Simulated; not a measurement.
This script for a test of scalar relativity of HZn with the Python package of the program (0.2.0) holds a mistake.

`hzn_x2c.py`
```python
import dft
import numpy as np


def main() -> None:
    geometry_ang = [
        ('Zn', (0.752, -0.2963, 0.3709)),
        ('H', (-0.7225, 0.2361, -0.3668)),
    ]
    hzn = dft.Crystal.molecule()
    for symbol, xyz in geometry_ang:
        hzn = hzn.atom(symbol, xyz)

    model = hzn.calculation()
    model = model.functional('pbe', dispersion='d3bj')
    model = model.spin('collinear', total=1)
    model = model.forces()
    sets = {'none': 'cc-pVTZ', 'scalar': 'cc-pVTZ-DK'}
    found = {kind: model.basis(gaussian=basis).pseudopotentials(relativity=kind).run(cores=2, threads=1, pin='off').report for kind, basis in sets.items()}
    for kind, each in found.items():
        dipole = 4.803205 * np.linalg.norm(each['charge_distribution']['dipole_moment_e_ang'])
        print(f'{kind:7s} E = {each["free_energy_ev"]:.4f} eV  dipole {dipole:.3f} D  largest force component {np.abs(each["forces_ev_ang"]).max():.4f} eV/A')
    print(f'relativity lowers the total energy by {found["none"]["free_energy_ev"] - found["scalar"]["free_energy_ev"]:.3f} eV')


if __name__ == '__main__':
    main()
```

Output of `python hzn_x2c.py`:
```text
Traceback (most recent call last):
  File "hzn_x2c.py", line 27, in <module>
    main()
    ~~~~^^
  File "hzn_x2c.py", line 19, in main
    found = {kind: model.basis(gaussian=basis).pseudopotentials(relativity=kind).run(cores=2, threads=1, pin='off').report for kind, basis in sets.items()}
                   ~~~~~~~~~~~~~~~~~~~~~~~~~~~~~~~~~~~~~~~~~~~~~~~~~~~~~~~~~~~~~~~~~^^^^^^^^^^^^^^^^^^^^^^^^^^^^^^^
TypeError: Calculation.run() got an unexpected keyword argument 'cores'
```

What is wrong, and how is it mended?

The fault: run() has no such keyword. Mended:

```diff
--- before
+++ after
@@ -18,3 +18,3 @@
     sets = {'none': 'cc-pVTZ', 'scalar': 'cc-pVTZ-DK'}
-    found = {kind: model.basis(gaussian=basis).pseudopotentials(relativity=kind).run(cores=2, threads=1, pin='off').report for kind, basis in sets.items()}
+    found = {kind: model.basis(gaussian=basis).pseudopotentials(relativity=kind).run(threads=1, pin='off').report for kind, basis in sets.items()}
     for kind, each in found.items():
```

The mended script runs so:

```console
$ python hzn_x2c.py
none    E = -48428.3156 eV  dipole 0.626 D  largest force component 0.5998 eV/A
scalar  E = -48877.6561 eV  dipole 0.582 D  largest force component 0.6395 eV/A
relativity lowers the total energy by 449.341 eV
```

Reading the output:
- Total energies depend on the basis set; only differences at equal settings carry meaning.
- The geometry is a force-field or estimated start, not a minimum of this method. The basis set changes with the Hamiltonian (a set recontracted for scalar relativity), and most of the change in the total lies in the cores.
- Run time: 3 s on 1 thread of Arm Neoverse V2, on a shared host, peak memory 0.21 GiB.
